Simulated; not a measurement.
What each level of theory costs: C7H8, SMILES c1ccccc1C, on Neoverse N1 cores, threads left to the program

The runs below are of the program on an Arm Neoverse N1 node (56 of its 64 cores, memory capped at 64 GiB); an Intel Xeon 6975P-C node (Granite Rapids, 96 cores, 192 hardware threads, 360 GiB); a node with eight NVIDIA H100 80GB cards and 96 AMD EPYC 7R13 cores; a node with four NVIDIA GB300 Max-Q cards and 144 Grace (Neoverse V2) cores; a node with four NVIDIA GB200 cards and 144 Grace (Neoverse V2) cores, one at a time and with no other job on the machine; times are wall-clock times from launch to exit, at two digits. System services beside the runs took up to 6 cores. Precision is the program's default, which works at lower precision where that pays. The program fits or factors the two-electron integrals of a Gaussian basis by default.

The first rung is HF.

Commands are shown without the flags for output files and display.

* atoms: 15
* electrons: 50
* basis: cc-pvdz
* basis functions: 138

Input:

```yaml
crystal:
  periodic: [false, false, false]
  atoms:
    - { symbol: C, position_ang: [0.0500, -1.2100, 0.0000] }
    - { symbol: C, position_ang: [-1.3400, -1.2500, -0.0600] }
    - { symbol: C, position_ang: [-2.0800, -0.0700, -0.0900] }
    # ... 11 more atoms, left out here ...
    - { symbol: H, position_ang: [2.5300, 0.0900, 1.1500] }
basis:
  gaussian: { orbitals: cc-pvdz }
hamiltonian: { xc: hf }
```

Command for every rung:

```bash
taskset -c 8-63 dft run input.yaml --backend cpu --max-ram 64GiB
```

Lines that stand in the other rungs' inputs in place of, or beside, those above:

```yaml
# PBE
hamiltonian: { xc: pbe }
# r2SCAN
hamiltonian: { xc: r2scan }
# PBE0
hamiltonian: { xc: pbe0 }
# wB97M-V
hamiltonian: { xc: { name: wB97M-V } }
# MP2
correlation: { method: mp2 }
# (no hamiltonian line)
# RPA on PBE0
hamiltonian: { xc: pbe0 }
correlation: { method: rpa }
# CCSD(T)
correlation: { method: ccsd_t }
# (no hamiltonian line)
```

```csv
level,wall time,against HF,SCF iterations,threads,host memory (GiB)
HF,0.45 s,1.0,12,56,0.35
PBE,0.64 s,1.4,19,56,0.36
PBE0,0.69 s,1.5,17,56,0.41
r2SCAN,1.2 s,2.6,18,56,0.45
RPA on PBE0,1.2 s,2.7,20,56,0.44
wB97M-V,1.8 s,4.0,18,56,0.63
CCSD(T),4.1 s,9.3,22,56,1.3
```

SCF iterations count the mean-field evaluations of all starts and steps, without the stability tests. Correlated methods freeze the cores.

The first rung takes under a second, so the ratios are rough.

The same inputs on other machines (Xeon 6975P-C cores, threads left to the program: dft run input.yaml --backend cpu; 1 × H100: dft run input.yaml --backend cuda --devices 1; 1 × GB300: dft run input.yaml --backend cuda --devices 1; 1 × GB200: dft run input.yaml --backend cuda --devices 1):

```csv
level,Xeon 6975P-C cores,1 × H100,1 × GB300,1 × GB200
CCSD(T),1.7 s,2.1 s,2.8 s,2.4 s
HF,0.28 s,1.8 s,1.9 s,1.6 s
MP2,0.56 s,1.7 s,2.3 s,1.9 s
PBE,0.33 s,1.7 s,2.6 s,2.0 s
PBE0,0.37 s,1.7 s,2.3 s,2.0 s
RPA on PBE0,0.66 s,2.2 s,3.0 s,2.9 s
r2SCAN,0.49 s,1.9 s,2.6 s,2.1 s
wB97M-V,0.78 s,2.1 s,3.9 s,2.6 s
```

Q: How long does MP2 take on Neoverse N1 cores, threads left to the program?

A: 0.74 s, 1.7 times the first rung; peak host memory 0.38 GiB.
